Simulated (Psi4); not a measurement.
**CH4OZn (SMILES [CH3][Zn][OH]): CAM-B3LYP/cc-pVDZ**

What is the vertical ionisation energy of CH4OZn at CAM-B3LYP/cc-pVDZ? 

The results are computed with Psi4 1.11.

4 further runs of the same task are left out: 1 that didn't finish, 3 set aside as unsound or not needed.

## 1. The molecule

CH4OZn: 7 atoms, total charge 0, spin state singlet. SMILES: `[CH3][Zn][OH]`. Geometry: relaxed at PBE0-D4/def2-TZVP.

Bond lengths: C1–Zn2 1.920 Å, Zn2–O3 1.780 Å, C1–H4 1.092 Å, C1–H5 1.092 Å, C1–H6 1.092 Å, O3–H7 0.958 Å. Angles: C1–Zn2–O3 176.0°, Zn2–C1–H4 110.6°, Zn2–C1–H5 110.6°, Zn2–C1–H6 110.6°, Zn2–O3–H7 117.0°, H4–C1–H5 108.4°, H4–C1–H6 108.3°, H5–C1–H6 108.3°.

## 2. A single-point energy at CAM-B3LYP/cc-pVDZ

input.json

```json
{
  "schema_name": "qcschema_input",
  "schema_version": 1,
  "molecule": {
    "schema_name": "qcschema_molecule",
    "schema_version": 2,
    "symbols": ["C", "Zn", "O", "H", "H", "H", "H"],
    "geometry": [-1.85949051, 1.24022726, -0.62379859, 1.08375793, -0.75740223, 0.08938405, 3.83368739, -2.64523863, 0.5223203, -3.31798113, 0.09013994, -1.52255234, -1.38857076, 2.80038514, -1.88953715, -2.6399474, 2.03145558, 1.11493841, 4.40381776, -2.88844638, 2.22288484],
    "molecular_charge": 0,
    "molecular_multiplicity": 1,
    "fix_symmetry": "c1",
    "fix_com": true,
    "fix_orientation": true
  },
  "driver": "energy",
  "model": {
    "method": "cam-b3lyp",
    "basis": "cc-pVDZ"
  },
  "keywords": {
    "reference": "rks",
    "puream": true,
    "e_convergence": 1e-09,
    "d_convergence": 1e-08,
    "scf_type": "pk",
    "dft_radial_points": 99,
    "dft_spherical_points": 590,
    "scf_properties": ["WIBERG_LOWDIN_INDICES", "LOWDIN_CHARGES", "MAYER_INDICES"]
  }
}
```

Started as:

```console
psi4 --qcschema input.json -n 1 --memory 1600MB
```

stdout:

```text
[...]
  Running in c1 symmetry.
[...]
  Nuclear repulsion =  171.561528893280183
[...]
  Multiplicity = 1
[...]
  Nalpha       = 24
  Nbeta        = 24
[...]
    Number of basis functions: 91
[...]
   @RKS iter   1: -1892.72401112372995   -9.61777e-01   4.24702e-02 DIIS/ADIIS
[...]
   @RKS iter  13: -1895.25120402508605   -5.91172e-12   6.50992e-09 DIIS
[...]
    Orbital Energies [Eh]
    ---------------------
    Doubly Occupied:
       1A   -347.320609     2A    -42.271595     3A    -37.252409
       4A    -37.251913     5A    -37.248857     6A    -19.173017
       7A    -10.240647     8A     -4.898747     9A     -3.292618
      10A     -3.291411    11A     -3.285900    12A     -1.012969
      13A     -0.757138    14A     -0.593008    15A     -0.574781
      16A     -0.574559    17A     -0.571685    18A     -0.571583
      19A     -0.484719    20A     -0.452714    21A     -0.450983
      22A     -0.377860    23A     -0.343314    24A     -0.337241
[...]
  @RKS Final Energy: -1895.25120402508605
   => Energetics <=
    Nuclear Repulsion Energy =            171.5615288932801832
    One-Electron Energy =               -2982.3004970830670572
    Two-Electron Energy =                 982.3263675767300356
    DFT Exchange-Correlation Energy =     -66.8386034120294994
    Empirical Dispersion Energy =           0.0000000000000000
    VV10 Nonlocal Energy =                  0.0000000000000000
    Total Energy =                      -1895.2512040250860537
[...]
 Multipole Moments:
 ------------------------------------------------------------------------------------
     Multipole            Electronic (a.u.)      Nuclear  (a.u.)        Total (a.u.)
 ------------------------------------------------------------------------------------
 L = 1.  Multiply by 2.5417464519 to convert [e a0] to [Debye]
 Dipole X            :        -49.4411245           49.0826124           -0.3585121
 Dipole Y            :         34.7028018          -34.4090781            0.2937237
 Dipole Z            :         -2.5826427            3.0430261            0.4603834
 Magnitude           :                                                    0.6532667
[...]
```

The result, in JSON:

```text
{
 "driver": "energy",
 "model": {
  "method": "cam-b3lyp",
  "basis": "cc-pVDZ"
 },
 "success": true,
 "return_result": -1895.251204025086,
 "properties": {
  "calcinfo_nbasis": 91,
  "calcinfo_nmo": 91,
  "calcinfo_nalpha": 24,
  "calcinfo_nbeta": 24,
  "calcinfo_natom": 7,
  "nuclear_repulsion_energy": 171.56152889328018,
  "return_energy": -1895.251204025086,
  "scf_one_electron_energy": -2982.300497083067,
  "scf_two_electron_energy": 982.32636757673,
  "scf_xc_energy": -66.8386034120295,
  "scf_dipole_moment": [-0.3585120548245371, 0.293723686206512, 0.460383398566123],
  "scf_total_energy": -1895.251204025086,
  "scf_iterations": 13
 }
}
```

It took 1.8 min on 1 thread of Intel Xeon 6975P-C (Granite Rapids), shared host; peak memory 1.9 GiB.

## 3. The doublet cation: energy and gradient at UCAM-B3LYP/cc-pVDZ

ch4ozn.xyz

```xyz
7
CH4OZn
C     -0.984000     0.656300    -0.330100
Zn     0.573500    -0.400800     0.047300
O      2.028700    -1.399800     0.276400
H     -1.755800     0.047700    -0.805700
H     -0.734800     1.481900    -0.999900
H     -1.397000     1.075000     0.590000
H      2.330400    -1.528500     1.176300
```

run.py

```python
import psi4

psi4.set_memory(1600000000)
psi4.set_num_threads(1)
psi4.core.set_output_file('ch4ozn.out', False)

with open('ch4ozn.xyz') as f:
    atoms = ''.join(f.readlines()[2:])
geom = psi4.geometry('1 2\n' + atoms + 'symmetry c1\nno_reorient\nno_com')

psi4.set_options({
    'basis': 'cc-pVDZ',
    'reference': 'uks',
    'puream': True,
    'e_convergence': 1e-09,
    'd_convergence': 1e-08,
    'scf_type': 'pk',
    'dft_radial_points': 99,
    'dft_spherical_points': 590,
    'maxiter': 100,
})

energy_value, wavefunction = psi4.gradient('cam-b3lyp', return_wfn=True)
psi4.oeprop(wavefunction, 'DIPOLE', 'MULLIKEN_CHARGES', 'MAYER_INDICES')
print('gradient / Eh bohr^-1')
print(energy_value.np.round(6))
print(f'energy = {wavefunction.energy():.10f} Eh')
for k, v in sorted(psi4.core.scalar_variables().items()):
    print(f'{k:45s} {v:18.10f}')
```

Started as:

```console
python run.py
```

ch4ozn.out:

```text
[...]
  Running in c1 symmetry.
[...]
  Nuclear repulsion =  171.561528895289570
[...]
  Multiplicity = 2
[...]
  Nalpha       = 24
  Nbeta        = 23
[...]
    Number of basis functions: 91
[...]
   @UKS iter   1: -1892.35742380310853   -5.95191e-01   4.24820e-02 ADIIS/DIIS
[...]
   @UKS iter  20: -1894.86517309925216   -2.72848e-12   4.12953e-09 DIIS
[...]
   @S^2 Observed:                7.527598708E-01
[...]
  @UKS Final Energy: -1894.86517309925216
   => Energetics <=
    Nuclear Repulsion Energy =            171.5615288952895696
    One-Electron Energy =               -2969.0764395504656932
    Two-Electron Energy =                 969.2797733259188817
    DFT Exchange-Correlation Energy =     -66.6300357699949899
    Empirical Dispersion Energy =           0.0000000000000000
    VV10 Nonlocal Energy =                  0.0000000000000000
    Total Energy =                      -1894.8651730992521607
[...]
  -Total Gradient:
     Atom            X                  Y                   Z
    ------   -----------------  -----------------  -----------------
       1       -0.003236742716     0.001675478706    -0.003951362458
       2        0.054297738493    -0.036567734345     0.015866405518
       3       -0.030585259155     0.023185386752     0.019033289376
       4        0.001805741040     0.005932345957     0.002746980019
       5       -0.004586670422    -0.002969003854     0.003961697611
       6       -0.000170809440    -0.000606257315    -0.005765462255
       7       -0.017523372601     0.009349343907    -0.031892166618
[...]
 Multipole Moments:
 ------------------------------------------------------------------------------------
     Multipole            Electronic (a.u.)      Nuclear  (a.u.)        Total (a.u.)
 ------------------------------------------------------------------------------------
 L = 1.  Multiply by 2.5417464519 to convert [e a0] to [Debye]
 Dipole X            :        -46.9666748           49.0826125            2.1159377
 Dipole Y            :         33.0042515          -34.4090782           -1.4048266
 Dipole Z            :         -2.1235420            3.0430260            0.9194839
 Magnitude           :                                                    2.7011444
[...]
  Mulliken Charges: (a.u.)
   Center  Symbol    Alpha    Beta     Spin     Total
       1     C     3.10017  3.10697 -0.00680 -0.20714
       2    ZN    14.69713 14.67636  0.02078  0.62651
       3     O     4.49605  3.49566  1.00039  0.00829
       4     H     0.44970  0.44549  0.00422  0.10481
       5     H     0.44950  0.44563  0.00387  0.10488
       6     H     0.45135  0.45138 -0.00003  0.09726
       7     H     0.35609  0.37851 -0.02242  0.26540
   Total alpha = 24.00000, Total beta = 23.00000, Total charge =  1.00000
  Mayer Bond Indices:
[...]
```

The script printed:

```text
gradient / Eh bohr^-1
[[-0.003237  0.001675 -0.003951]
 [ 0.054298 -0.036568  0.015866]
 [-0.030585  0.023185  0.019033]
 [ 0.001806  0.005932  0.002747]
 [-0.004587 -0.002969  0.003962]
 [-0.000171 -0.000606 -0.005765]
 [-0.017523  0.009349 -0.031892]]
energy = -1894.8651730993 Eh
CURRENT ENERGY                                  -1894.8651730993
CURRENT REFERENCE ENERGY                        -1894.8651730993
DD SOLVATION ENERGY                                 0.0000000000
DFT FUNCTIONAL TOTAL ENERGY                     -1894.8651730993
DFT TOTAL ENERGY                                -1894.8651730993
DFT VV10 ENERGY                                     0.0000000000
DFT XC ENERGY                                     -66.6300357700
GRID ELECTRONS ALPHA                               24.0000000515
GRID ELECTRONS BETA                                23.0000000789
GRID ELECTRONS TOTAL                               47.0000001303
NUCLEAR REPULSION ENERGY                          171.5615288953
ONE-ELECTRON ENERGY                             -2969.0764395505
PCM POLARIZATION ENERGY                             0.0000000000
PE ENERGY                                           0.0000000000
SCF ITERATION ENERGY                            -1894.8651730993
SCF ITERATIONS                                     20.0000000000
SCF TOTAL ENERGY                                -1894.8651730993
TWO-ELECTRON ENERGY                               969.2797733259
XC GRID RADIAL POINTS                              99.0000000000
XC GRID SPHERICAL POINTS                          590.0000000000
XC GRID TOTAL POINTS                           391622.0000000000
```

Run time: 7.6 min. Hardware: 1 thread of Intel Xeon 6975P-C (Granite Rapids), shared host; peak memory 1.9 GiB.

## 4. Summary of results

At CAM-B3LYP/cc-pVDZ:

```
                                          quantity           value
                      singlet CH4OZn: total energy  -1895.25120 Eh
                     singlet CH4OZn: dipole moment          1.66 D
                       singlet CH4OZn: HOMO energy        -9.18 eV
                       singlet CH4OZn: LUMO energy         0.45 eV
                     singlet CH4OZn: HOMO–LUMO gap         9.63 eV
                      doublet cation: total energy  -1894.86517 Eh
doublet cation: HOMO energy (highest over α and β)       -15.17 eV
 doublet cation: LUMO energy (lowest over α and β)       -11.98 eV
                              doublet cation: ⟨S²⟩           0.753
          doublet cation: largest force on an atom      3.464 eV/Å
vertical ionisation energy (to the doublet cation)       10.504 eV
```

The vertical ionisation energy comes to 10.50 eV (242 kcal/mol). The negative HOMO energy of the first species, 9.18 eV, lies 1.33 eV below that difference. Mulliken charges (doublet cation) run from -0.21 on C1 to +0.63 on Zn2.
